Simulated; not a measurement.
# A bilayer of two PtS₂ sheets of the 1T type: a line through a two-coordinate scan, part 2 of 2

One line of a two-coordinate grid on a bilayer of two PtS₂ sheets of the 1T type (6 atoms in the cell): distance between the facing planes of atoms is varied, at slide of the upper layer along the long diagonal of the hexagonal surface cell, from S6 above S2 = 5.45 Å.

DFT PBE+D3(BJ), scalar-relativistic, plane waves, PAW.

### 5 Grid point (5.45 Å, 3.46 Å)

Input file input.yaml:

```yaml
crystal:
  lattice:
    - [3.5412330581, 0.0, 0.0]
    - [-1.770616529, 3.066797789, 0.0]
    - [0.0, 0.0, 22.4677902592]
  atoms:
    - { symbol: Pt, position: [0.0, 0.0, 0.25556352] }
    - { symbol: S, position: [0.3333333333, 0.6666666667, 0.3108403207] }
    - { symbol: S, position: [0.6666666667, 0.3333333333, 0.2002867193] }
    - { symbol: Pt, position: [0.5555555556, -0.5555555556, 0.5201153545] }
    - { symbol: S, position: [0.8888888889, 0.1111111111, 0.5753921552] }
    - { symbol: S, position: [1.2222222222, -0.2222222222, 0.4648385537] }
basis:
  ecutwfc: 420
kpoints:
  mp_grid: { grid: [9, 9, 1] }
hamiltonian:
  xc: pbe
  dispersion: d3bj
scf:
  occupations: { method: gaussian, width: 0.05 }
output:
  forces: true
  eigenvalues: true
efield:
  axis: 3
  dipole_correction: true
  ramp_width: 0.04
```

Command:

```
dft run input.yaml --threads 1 --pin off --max-ram 3072MiB --backend cpu --events-out ev --progress --plain --runs-dir out
```

Output:

```text
Warning: RAYON_NUM_THREADS=1 ignored (pool sized by the plan → 1); use --threads N
Engine: dft, aarch64-unknown-linux-gnu
Pseudopotentials: kind: paw
Pseudopotential: Pt, paw, valence charge 18, recommended cutoff 420 eV (normal), Pt.paw
Pseudopotential: S, paw, valence charge 6, recommended cutoff 420 eV (normal), S.paw
Functional definition: PBE
  parameter kappa = 0.804
  parameter beta = 0.06672455060314922
  exchange = pbe_x(kappa = kappa, mu = beta*pi^2/3)
  correlation = pbe_c(beta = beta)
Crystal: 6 atoms, lattice volume = 244.006 Å³
Basis set: ecut = 420 eV, 4713 PW (Γ), exchange–correlation on 48×48×320 points (8 copies of the dense FFT grid, shifted against one another)
Bands: 36, of which v1, the nominal top of the filled ones, is band 30 counted from 1 (29 counted from 0)
Symmetry: 2 space group operations
k-points: 25 of 81 (time reversal used)
Non-local potential: Pt, projectors of the file, l = 0: 3, l = 1: 2, l = 2: 2, l = 3: 1
Non-local potential: S, projectors of the file, l = 0: 2, l = 1: 2, l = 2: 2
PAW form: soft (Blöchl's): semilocal exchange-correlation on the pseudo side does not see the compensation charge
PAW one-centre angular grid: Pt, 590 points (default); XC on 64 Gauss nodes
PAW one-centre angular grid: S, 110 points (default); XC on 64 Gauss nodes
Initial density: superposition of atomic densities (neutral atoms: chi_scale 0, normalization atom), corrected by the library's trained network
Initial wavefunctions: pseudopotential atomic-orbital guess
Functional: x = pbe(κ = 0.804, μ = 0.2195149727645171), c = pbe(β = 0.06672455060314922)
SCF iter   1: F=—  HF=-28658.346472 eV  |F-HF|=—  |Δ(HF+E_count)|=         —  Δρ=1.94e-3  dr2=3.08e-2  ethr=1.77e-3  p=-0.000 e·Å  D=-3.41e-7 V/Å  ΔV_dip=0.00 eV  dr2_dipole=1.05e-8  V_vac-E_F(+/−)=5.45/5.45 eV  ⟨swp⟩=9.4  Hψ=4517  notcnv=0
efield: sawtooth ramp at fractional position 0.8678 (placed from the atoms, in the widest stretch of the axis that holds none; the zero of the levels goes with the place), width 0.0400; the density the first Hamiltonian is built on has a dipole p = -0.000 e·Å; the dipole correction subtracts the counter field D = -3.41e-7 V/Å, which shifts the + side's vacuum level by +0.00 eV against the − side's; the planar-averaged density in the ramp window peaks in size at 1.5e-5 e/Å³
preconditioner: auto → Resta (q_TF=auto, 2.159 Å⁻¹)  ε∞=4.5  [insulator: Δε(μ)=1.373 eV  Ē_g=8.452 eV  σ=0.050 eV  W_gap=1.00  n_scr=44 (ndim 8)  ℏωp=15.8 eV  f_vac=0.503  D(μ)=0.00/eV (n_scr^D=0)  ε∞_Penn≈4.5  vacuum switching on, ρ_ref=5.2e-3 e/Å³]
SCF iter   2: F=—  HF=-28658.346928 eV  |F-HF|=—  |Δ(HF+E_count)|=   4.56e-4  Δρ=1.39e-3  dr2=1.38e-2  ethr=5.13e-5  p=0.000 e·Å  D=1.41e-5 V/Å  ΔV_dip=-0.00 eV  dr2_dipole=1.66e-7  V_vac-E_F(+/−)=5.46/5.46 eV  ⟨swp⟩=2.5  Hψ=1604  notcnv=0  defer=42
SCF iter   3: F=—  HF=-28658.346096 eV  |F-HF|=—  |Δ(HF+E_count)|=   8.32e-4  Δρ=7.27e-4  dr2=2.19e-3  ethr=2.29e-5  p=-0.000 e·Å  D=-2.40e-5 V/Å  ΔV_dip=0.00 eV  dr2_dipole=2.08e-8  V_vac-E_F(+/−)=5.41/5.41 eV  ⟨swp⟩=2.0  Hψ=956  notcnv=0  defer=42
SCF iter   4: F=—  HF=-28658.346279 eV  |F-HF|=—  |Δ(HF+E_count)|=   1.83e-4  Δρ=2.38e-4  dr2=2.85e-4  ethr=3.64e-6  p=0.000 e·Å  D=1.26e-5 V/Å  ΔV_dip=-0.00 eV  dr2_dipole=1.86e-8  V_vac-E_F(+/−)=5.38/5.38 eV  ⟨swp⟩=2.0  Hψ=1263  notcnv=0  defer=42
SCF iter   5: F=—  HF=-28658.346284 eV  |F-HF|=—  |Δ(HF+E_count)|=   4.52e-6  Δρ=1.02e-4  dr2=4.21e-5  ethr=4.75e-7  p=-0.000 e·Å  D=-3.73e-6 V/Å  ΔV_dip=0.00 eV  dr2_dipole=8.95e-9  V_vac-E_F(+/−)=5.37/5.37 eV  ⟨swp⟩=2.0  Hψ=1260  notcnv=0  defer=42
SCF iter   6: F=—  HF=-28658.346402 eV  |F-HF|=—  |Δ(HF+E_count)|=   1.18e-4  Δρ=5.14e-5  dr2=1.90e-5  ethr=7.02e-8  p=0.000 e·Å  D=2.04e-5 V/Å  ΔV_dip=-0.00 eV  dr2_dipole=8.51e-8  V_vac-E_F(+/−)=5.36/5.36 eV  ⟨swp⟩=2.0  Hψ=1386  notcnv=0  defer=42
SCF iter   7: F=—  HF=-28658.346401 eV  |F-HF|=—  |Δ(HF+E_count)|=   1.18e-6  Δρ=2.08e-5  dr2=2.42e-6  ethr=3.17e-8  p=-0.000 e·Å  D=-1.69e-5 V/Å  ΔV_dip=0.00 eV  dr2_dipole=4.86e-8  V_vac-E_F(+/−)=5.36/5.36 eV  ⟨swp⟩=2.1  Hψ=1195  notcnv=0  defer=42
SCF iter   8: F=—  HF=-28658.346401 eV  |F-HF|=—  |Δ(HF+E_count)|=   5.39e-7  Δρ=1.41e-5  dr2=2.54e-6  ethr=4.03e-9  p=0.000 e·Å  D=7.68e-5 V/Å  ΔV_dip=-0.00 eV  dr2_dipole=1.04e-6  V_vac-E_F(+/−)=5.36/5.36 eV  ⟨swp⟩=2.0  Hψ=1305  notcnv=0  defer=42
SCF iter   9: F=-28658.346401 eV  HF=-28658.346401 eV  |F-HF|=9.97e-9  |Δ(HF+E_count)|=   2.44e-7  Δρ=3.58e-6  dr2=5.83e-8  ethr=1.67e-10  p=-0.000 e·Å  D=-2.00e-6 V/Å  ΔV_dip=0.00 eV  dr2_dipole=1.07e-9  V_vac-E_F(+/−)=5.36/5.36 eV  ⟨swp⟩=10.8  Hψ=4417  notcnv=0
SCF 1 converged in 9 iterations: F = -28658.346401 eV  dr2 = 5.83e-8
SCF converged after 9 iterations
Free energy (F): -28658.346401 eV
Harris-Foulkes:  -28658.346401 eV  (|F-HF|=9.97e-9)
Internal energy: -28658.346401 eV  (E = F + TS)
E sigma→0 (E₀):  -28658.346401 eV
Fermi energy:    2.044276 eV
Dipole field:    D = 0.000038 V/Å  (p = 0.000051 e·Å, saw-weighted, corrected)
Work function:   Φ+ = 5.3568 eV   Φ− = 5.3577 eV
Levels:          The Fermi level and band energies are counted from a zero that moves with the ramp; work functions are not
--- Per-component energies (eV) ---
  E_band       = -1171.606370
  E_kinetic    = 1699.596469
  E_local      = -37647.947322  (includes V_loc(G=0)·N_el)
  E_nonlocal   = 510.339263
  E_hartree    = 17908.141003
  E_xc         = -911.399616
  E_vxc        = -954.618014  (∫ρ·V_xc dr)
  E_paw        = -21307.722837  (= ΣΔE_a)
  E_vpaw       = -595.284634  (= ΣTr[D̂ρ^β])
  E_aug_tail   = 0.000385  (compensation charges beyond the density's cutoff)
  E_efield     = 0.000000  (sawtooth field / dipole correction)
  E_vefield    = 0.000000  (∫n·V_field dr)
  E_ewald      = 11092.533459
  E_disp       = -1.887204  (pairwise vdW)
  E_smearing   = -0.000000  (= −TS)
  E_closure    = 0.000000  (closes the sum)
  Σ components = -28658.346401   (vs F -28658.346401, Δ=0.00e0)
--- Forces (eV/Å), atoms counted from 1 ---
  atom   1  Pt    -0.01286421     0.00742715     0.04463748
  atom   2  S      0.03164907    -0.01827260    -0.01402262
  atom   3  S      0.01297834    -0.00749305     0.00249584
  atom   4  Pt     0.01286388    -0.00742697    -0.04461089
  atom   5  S     -0.01297769     0.00749267    -0.00250270
  atom   6  S     -0.03164884     0.01827247     0.01401641
  max |Σ_I F_I| component: 1.35e-5 eV/Å
--- Band table (eV; the first three rows and the last of 25) ---
  k-point 0: bands = ["-97.4732", "-97.4732", "-51.6938", "-51.6938", "-51.6934", "-51.6933", "-51.6110", "-51.6110", "-13.0353", "-12.9913", "-10.8486", "-10.7434", "-4.5043", "-4.5038", "-4.5024", "-4.5005", "-4.3711", "-4.0931", "-1.8349", "-1.8336", "-1.8335", "-1.8334", "-0.1826", "0.2584", "0.2659", "0.7752", "0.7844", "0.8136", "0.8209", "0.8691", "4.2517", "4.2767", "4.3024", "4.3291", "6.5352", "6.7297"]
  k-point 1: bands = ["-97.4731", "-97.4731", "-51.6961", "-51.6961", "-51.6943", "-51.6943", "-51.6107", "-51.6106", "-12.8803", "-12.8357", "-10.8783", "-10.7806", "-4.5161", "-4.4782", "-4.4094", "-4.4068", "-4.2161", "-3.9497", "-2.0823", "-2.0772", "-1.9543", "-1.9523", "-0.4405", "-0.3025", "0.2298", "0.7983", "0.8576", "0.8800", "0.9510", "1.2865", "3.5532", "3.6656", "4.0788", "4.1181", "6.8799", "7.0364"]
  k-point 2: bands = ["-97.4730", "-97.4730", "-51.7026", "-51.7026", "-51.6960", "-51.6960", "-51.6098", "-51.6098", "-12.4512", "-12.4048", "-10.9546", "-10.8744", "-4.4707", "-4.3792", "-4.1851", "-4.1817", "-3.8280", "-3.5963", "-2.8566", "-2.8308", "-2.1160", "-2.1122", "-0.9382", "-0.8881", "0.4546", "0.7628", "0.7908", "0.8504", "0.8552", "1.2387", "2.7375", "3.0229", "3.8428", "3.8849", "7.4625", "7.5130"]
  k-point 24: bands = ["-97.4728", "-97.4727", "-51.7153", "-51.7152", "-51.6988", "-51.6988", "-51.6082", "-51.6082", "-11.4660", "-11.4232", "-11.0351", "-10.9843", "-5.2483", "-5.2204", "-3.9546", "-3.9447", "-3.2819", "-3.1888", "-2.7162", "-2.6797", "-1.4211", "-1.4078", "-1.0874", "-0.9627", "-0.9082", "-0.7126", "-0.5947", "-0.5651", "-0.2444", "0.1186", "3.7608", "3.9038", "3.9866", "4.0978", "6.4740", "6.6505"]
```

Run time: 24 s. Hardware: 1 thread of Arm Neoverse V2, shared host; peak memory 0.54 GiB.

Read from this run: gap on the mesh 1.39 eV; ionisation potential 6.05 eV; electron affinity 4.66 eV.

Energy on the map's scale: −18.4 meV/Å².

### 6 Grid point (5.45 Å, 3.74 Å)

input.yaml, as its differences from that of step 5:

```diff
@@ -9,5 +9,5 @@
     - { symbol: S, position: [0.6666666667, 0.3333333333, 0.2002867193] }
-    - { symbol: Pt, position: [0.5555555556, -0.5555555556, 0.5201153545] }
-    - { symbol: S, position: [0.8888888889, 0.1111111111, 0.5753921552] }
-    - { symbol: S, position: [1.2222222222, -0.2222222222, 0.4648385537] }
+    - { symbol: Pt, position: [0.5555555556, -0.5555555556, 0.5325776392] }
+    - { symbol: S, position: [0.8888888889, 0.1111111111, 0.5878544399] }
+    - { symbol: S, position: [1.2222222222, -0.2222222222, 0.4773008385] }
 basis:
```

Command:

```
dft run input.yaml --threads 1 --pin off --max-ram 3072MiB --backend cpu --events-out ev --progress --plain --runs-dir out
```

Output (excerpt; [...] marks lines left out):

```text
[...]
SCF converged after 9 iterations
Free energy (F): -28658.328902 eV
[...]
E sigma→0 (E₀):  -28658.328902 eV
Fermi energy:    1.995253 eV
Dipole field:    D = 0.000020 V/Å  (p = 0.000027 e·Å, saw-weighted, corrected)
Work function:   Φ+ = 5.4024 eV   Φ− = 5.4029 eV
Levels:          The Fermi level and band energies are counted from a zero that moves with the ramp; work functions are not
[...]
--- Forces (eV/Å), atoms counted from 1 ---
  atom   1  Pt    -0.00563274     0.00325206     0.04329687
  atom   2  S      0.01248201    -0.00720649     0.03459748
  atom   3  S      0.00577755    -0.00333567     0.00437010
  atom   4  Pt     0.00563277    -0.00325208    -0.04327539
  atom   5  S     -0.00577743     0.00333560    -0.00437279
  atom   6  S     -0.01248202     0.00720650    -0.03460254
[...]
--- Band table (eV; the first three rows and the last of 25) ---
[...]
```

Run time: 24 s. Hardware: 1 thread of Arm Neoverse V2, shared host; peak memory 0.54 GiB.

From the log: gap on the mesh 1.53 eV; ionisation potential 6.17 eV; electron affinity 4.64 eV.

That is −16.7 meV/Å² from the zero.

### 7 Point (5.45 Å, 4.14 Å)

input.yaml, as its differences from that of step 6:

```diff
@@ -9,5 +9,5 @@
     - { symbol: S, position: [0.6666666667, 0.3333333333, 0.2002867193] }
-    - { symbol: Pt, position: [0.5555555556, -0.5555555556, 0.5325776392] }
-    - { symbol: S, position: [0.8888888889, 0.1111111111, 0.5878544399] }
-    - { symbol: S, position: [1.2222222222, -0.2222222222, 0.4773008385] }
+    - { symbol: Pt, position: [0.5555555556, -0.5555555556, 0.5503809031] }
+    - { symbol: S, position: [0.8888888889, 0.1111111111, 0.6056577039] }
+    - { symbol: S, position: [1.2222222222, -0.2222222222, 0.4951041024] }
 basis:
```

Command:

```
dft run input.yaml --threads 1 --pin off --max-ram 3072MiB --backend cpu --events-out ev --progress --plain --runs-dir out
```

Output (excerpt; [...] marks lines left out):

```text
[...]
SCF converged after 9 iterations
Free energy (F): -28658.293169 eV
[...]
E sigma→0 (E₀):  -28658.293169 eV
Fermi energy:    1.953433 eV
Dipole field:    D = -0.000019 V/Å  (p = -0.000026 e·Å, saw-weighted, corrected)
Work function:   Φ+ = 5.4420 eV   Φ− = 5.4416 eV
Levels:          The Fermi level and band energies are counted from a zero that moves with the ramp; work functions are not
[...]
--- Forces (eV/Å), atoms counted from 1 ---
  atom   1  Pt    -0.00169522     0.00097873     0.03486237
  atom   2  S      0.00283910    -0.00163915     0.04944785
  atom   3  S      0.00181717    -0.00104914     0.00497994
  atom   4  Pt     0.00169521    -0.00097873    -0.03487013
  atom   5  S     -0.00181700     0.00104905    -0.00497930
  atom   6  S     -0.00283891     0.00163905    -0.04943980
[...]
--- Band table (eV; the first three rows and the last of 25) ---
[...]
```

Wall time 24 s (1 thread of Arm Neoverse V2, shared host); peak memory 0.54 GiB.

Read from this run: gap on the mesh 1.67 eV; ionisation potential 6.28 eV; electron affinity 4.61 eV.

Energy on the map's scale: −13.4 meV/Å².

### 8 The run at (5.45 Å, 4.74 Å)

input.yaml, as its differences from that of step 7:

```diff
@@ -9,5 +9,5 @@
     - { symbol: S, position: [0.6666666667, 0.3333333333, 0.2002867193] }
-    - { symbol: Pt, position: [0.5555555556, -0.5555555556, 0.5503809031] }
-    - { symbol: S, position: [0.8888888889, 0.1111111111, 0.6056577039] }
-    - { symbol: S, position: [1.2222222222, -0.2222222222, 0.4951041024] }
+    - { symbol: Pt, position: [0.5555555556, -0.5555555556, 0.577085799] }
+    - { symbol: S, position: [0.8888888889, 0.1111111111, 0.6323625998] }
+    - { symbol: S, position: [1.2222222222, -0.2222222222, 0.5218089983] }
 basis:
```

Command:

```
dft run input.yaml --threads 1 --pin off --max-ram 3072MiB --backend cpu --events-out ev --progress --plain --runs-dir out
```

Output (excerpt; [...] marks lines left out):

```text
[...]
SCF converged after 8 iterations
Free energy (F): -28658.246553 eV
[...]
E sigma→0 (E₀):  -28658.246553 eV
Fermi energy:    1.930720 eV
Dipole field:    D = -0.000062 V/Å  (p = -0.000083 e·Å, saw-weighted, corrected)
Work function:   Φ+ = 5.4635 eV   Φ− = 5.4621 eV
Levels:          The Fermi level and band energies are counted from a zero that moves with the ramp; work functions are not
[...]
--- Forces (eV/Å), atoms counted from 1 ---
  atom   1  Pt    -0.00026352     0.00015214     0.02246802
  atom   2  S      0.00002502    -0.00001445     0.03768554
  atom   3  S      0.00032171    -0.00018574     0.00416324
  atom   4  Pt     0.00026401    -0.00015243    -0.02252407
  atom   5  S     -0.00032298     0.00018647    -0.00415335
  atom   6  S     -0.00002599     0.00001501    -0.03766974
[...]
--- Band table (eV; the first three rows and the last of 25) ---
[...]
```

Wall time 23 s (1 thread of Arm Neoverse V2, shared host); peak memory 0.54 GiB.

Read from this run: gap on the mesh 1.76 eV; ionisation potential 6.34 eV; electron affinity 4.58 eV.

That is −9.2 meV/Å² from the zero.

### 9 Results

What follows sums up all 2 parts.

```
distance between the facing planes of atoms (Å)  step  energy (meV/Å²)  slope (meV/Å² per Å)  band gap on the k-mesh (eV)  binding energy against the separate layers (meV/Å²)
                                           2.94     3            −13.0                 −31.8                         0.94                                                −13.0
                                           3.21     4            −18.0                  −7.5                         1.21                                                −18.0
                                           3.46     5            −18.4                   3.0                         1.39                                                −18.4
                                           3.74     6            −16.7                   7.6                         1.53                                                −16.7
                                           4.14     7            −13.4                   8.2                         1.67                                                −13.4
                                           4.74     8             −9.2                   5.9                         1.76                                                 −9.2
```

Energies count from the two layers apart. Slopes come from the forces (and the stress, where the cell changes), not from differences of energies.

In words: Along the line the energy is lowest at 3.46 Å, −18.4 meV/Å² from the zero. A fit to energies and slopes at the lowest point and its two neighbours puts the minimum at 3.365 Å, with a curvature of about 38 meV/Å² per Å². The highest point computed, at 4.74 Å, lies 9.2 meV/Å² above the lowest. This is one cut through a surface in two coordinates; the map's lowest point lies off it. These runs have no spin-orbit coupling; with Pt it would split and shift bands.

These are semilocal Kohn-Sham gaps, which aren't the measured quantity. Such gaps usually fall short of the measured ones.
